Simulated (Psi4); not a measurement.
**UPBE/def2-SVP (sweep point 5) run of CoF2 (SMILES [F][Co][F])**

What is the vertical quartet–doublet gap of CoF2 at UPBE/def2-SVP (sweep point 5)? Input form: a Python script.

The results are computed with Psi4 1.11.

4 further runs of the same task are left out: 4 set aside as unsound or not needed.

**1. Starting point**

CoF2: 3 atoms, total charge 0, spin state quartet. SMILES: `[F][Co][F]`. The shape comes from GFN2-xTB, which is rough for such elements, and wasn't checked as a minimum.

Bond lengths: Co1–F2 1.616 Å, Co1–F3 1.617 Å. Angles: F2–Co1–F3 180.0°.

**2. A single-point energy at UPBE/def2-SVP (sweep point 5)**

The input, cof2.py:

```python
import psi4

psi4.set_memory(1600000000)
psi4.set_num_threads(1)
psi4.core.set_output_file('output.dat', False)

mol = psi4.geometry("""
0 4
Co     0.000020     0.000010     0.000070
F     -0.015840    -0.019580     1.616250
F      0.015830     0.019570    -1.616320
symmetry c1
""")

options = {'basis': 'def2-SVP', 'reference': 'uks', 'puream': True, 'scf_type': 'pk', 'dft_radial_points': 75, 'dft_spherical_points': 302, 'maxiter': 150}
psi4.set_options(options)

result = psi4.energy("pbe")
print('E =', round(result, 9))
```

Command:

```sh
$ python cof2.py
```

output.dat:

```text
[...]
  Running in c1 symmetry.
[...]
  Nuclear repulsion =  172.356981708475871
[...]
  Multiplicity = 4
[...]
  Nalpha       = 24
  Nbeta        = 21
[...]
    Number of basis functions: 59
[...]
   @UKS iter   1: -1575.89131573370355    4.64256e+00   5.70439e-02 DIIS/ADIIS
[...]
   @UKS iter  21: -1581.71836366762568    5.06589e-10   9.46836e-07 DIIS
[...]
   @S^2 Observed:                3.759934195E+00
[...]
    Orbital Energies [Eh]
    ---------------------
    Alpha Occupied:
       1A   -276.208672     2A    -32.477086     3A    -28.207324
       4A    -28.207323     5A    -28.205628     6A    -24.253591
       7A    -24.253391     8A     -3.703517     9A     -2.433809
      10A     -2.423684    11A     -2.423681    12A     -1.051006
      13A     -1.029109    14A     -0.459775    15A     -0.425826
      16A     -0.425825    17A     -0.365783    18A     -0.364696
      19A     -0.364696    20A     -0.355035    21A     -0.311127
      22A     -0.273079    23A     -0.273079    24A     -0.252543
    Alpha Virtual:
      25A     -0.035942    26A      0.050600    27A      0.050601
[...]
  @UKS Final Energy: -1581.71836366762568
   => Energetics <=
    Nuclear Repulsion Energy =            172.3569817084758711
    One-Electron Energy =               -2536.2099837840032706
    Two-Electron Energy =                 861.9933635196671275
    DFT Exchange-Correlation Energy =     -79.8587251117653523
    Empirical Dispersion Energy =           0.0000000000000000
    VV10 Nonlocal Energy =                  0.0000000000000000
    Total Energy =                      -1581.7183636676256810
[...]
 Multipole Moments:
 ------------------------------------------------------------------------------------
     Multipole            Electronic (a.u.)      Nuclear  (a.u.)        Total (a.u.)
 ------------------------------------------------------------------------------------
 L = 1.  Multiply by 2.5417464519 to convert [e a0] to [Debye]
 Dipole X            :          0.0000174           -0.0000068            0.0000106
 Dipole Y            :          0.0000505           -0.0000197            0.0000308
 Dipole Z            :          0.0003936           -0.0000711            0.0003225
 Magnitude           :                                                    0.0003242
[...]
```

On the terminal:

```text
E = -1581.718363668
```

Wall time 3.6 s (1 thread of AMD EPYC 9R45 (Zen 5), shared host); peak memory 0.32 GiB.

**3. The doublet, same level**

The input, job.py:

```python
import psi4

psi4.set_memory(1600000000)
psi4.set_num_threads(1)
psi4.set_output_file('cof2.out', False)

geom = psi4.geometry("""
0 2
Co     0.000020     0.000010     0.000070
F     -0.015840    -0.019580     1.616250
F      0.015830     0.019570    -1.616320
symmetry c1
""")

psi4.set_options({
    'basis': 'def2-SVP',
    'reference': 'uks',
    'puream': True,
    'scf_type': 'pk',
    'dft_radial_points': 75,
    'dft_spherical_points': 302,
    'maxiter': 150,
})

e, wfn = psi4.energy("PBE", return_wfn=True)
print(f'total energy {e:.8f} hartree = {e * 27.211386:.5f} eV')
for k, v in sorted(psi4.core.scalar_variables().items()):
    print(f'{k:45s} {v:18.10f}')
```

Command:

```sh
$ python job.py
```

cof2.out:

```text
[...]
  Running in c1 symmetry.
[...]
  Nuclear repulsion =  172.356981708475871
[...]
  Multiplicity = 2
[...]
  Nalpha       = 23
  Nbeta        = 22
[...]
    Number of basis functions: 59
[...]
   @UKS iter   1: -1575.85105378185767    4.68282e+00   5.71937e-02 DIIS/ADIIS
[...]
   @UKS iter  31: -1581.68965046810990   -2.02931e-09   5.39038e-07 DIIS
[...]
   @S^2 Observed:                1.752345183E+00
[...]
    Orbital Energies [Eh]
    ---------------------
    Alpha Occupied:
       1A   -276.121900     2A    -32.369785     3A    -28.137742
       4A    -28.086639     5A    -28.086638     6A    -24.239017
       7A    -24.238815     8A     -3.589887     9A     -2.378482
      10A     -2.283528    11A     -2.283526    12A     -1.035714
      13A     -1.015107    14A     -0.429789    15A     -0.390791
      16A     -0.390790    17A     -0.353150    18A     -0.350061
      19A     -0.350061    20A     -0.221575    21A     -0.221573
      22A     -0.192526    23A     -0.192526
    Alpha Virtual:
      24A     -0.191495    25A     -0.005711    26A      0.089903
[...]
  @UKS Final Energy: -1581.68965046810990
   => Energetics <=
    Nuclear Repulsion Energy =            172.3569817084758711
    One-Electron Energy =               -2538.5001916793225973
    Two-Electron Energy =                 864.3866747829871429
    DFT Exchange-Correlation Energy =     -79.9331152802501350
    Empirical Dispersion Energy =           0.0000000000000000
    VV10 Nonlocal Energy =                  0.0000000000000000
    Total Energy =                      -1581.6896504681099032
[...]
 Multipole Moments:
 ------------------------------------------------------------------------------------
     Multipole            Electronic (a.u.)      Nuclear  (a.u.)        Total (a.u.)
 ------------------------------------------------------------------------------------
 L = 1.  Multiply by 2.5417464519 to convert [e a0] to [Debye]
 Dipole X            :          0.0000190           -0.0000068            0.0000122
 Dipole Y            :          0.0000553           -0.0000197            0.0000356
 Dipole Z            :          0.0004746           -0.0000711            0.0004034
 Magnitude           :                                                    0.0004052
[...]
```

Standard output:

```text
total energy -1581.68965047 hartree = -43039.96761 eV
CURRENT ENERGY                                  -1581.6896504681
CURRENT REFERENCE ENERGY                        -1581.6896504681
DD SOLVATION ENERGY                                 0.0000000000
DFT FUNCTIONAL TOTAL ENERGY                     -1581.6896504681
DFT TOTAL ENERGY                                -1581.6896504681
DFT VV10 ENERGY                                     0.0000000000
DFT XC ENERGY                                     -79.9331152803
GRID ELECTRONS ALPHA                               22.9999855043
GRID ELECTRONS BETA                                21.9999875358
GRID ELECTRONS TOTAL                               44.9999730401
NUCLEAR REPULSION ENERGY                          172.3569817085
ONE-ELECTRON ENERGY                             -2538.5001916793
PCM POLARIZATION ENERGY                             0.0000000000
PE ENERGY                                           0.0000000000
SCF ITERATION ENERGY                            -1581.6896504681
SCF ITERATIONS                                     31.0000000000
SCF TOTAL ENERGY                                -1581.6896504681
TWO-ELECTRON ENERGY                               864.3866747830
XC GRID RADIAL POINTS                              75.0000000000
XC GRID SPHERICAL POINTS                          302.0000000000
XC GRID TOTAL POINTS                            65901.0000000000
```

It took 4.5 s on 1 thread of AMD EPYC 9R45 (Zen 5), shared host; peak memory 0.32 GiB.

**4. Results**

Level: UPBE/def2-SVP (sweep point 5).

| quantity | value |
| --- | --- |
| quartet: total energy | -1581.71836 Eh |
| quartet: dipole moment | 0.00 D |
| quartet: HOMO energy (highest over α and β) | -5.84 eV |
| quartet: LUMO energy (lowest over α and β) | -5.81 eV |
| quartet: ⟨S²⟩ | 3.760 |
| doublet: total energy | -1581.68965 Eh |
| doublet: dipole moment | 0.00 D |
| doublet: HOMO energy (highest over α and β) | -4.69 eV |
| doublet: ⟨S²⟩ | 1.752 |
| vertical energy of the doublet above the quartet | 0.781 eV |

At this shape the doublet lies 0.78 eV (75.4 kJ/mol) above the quartet. ⟨S²⟩ (doublet) is 1.75 where a pure doublet has 0.75: the reference is spin-contaminated.
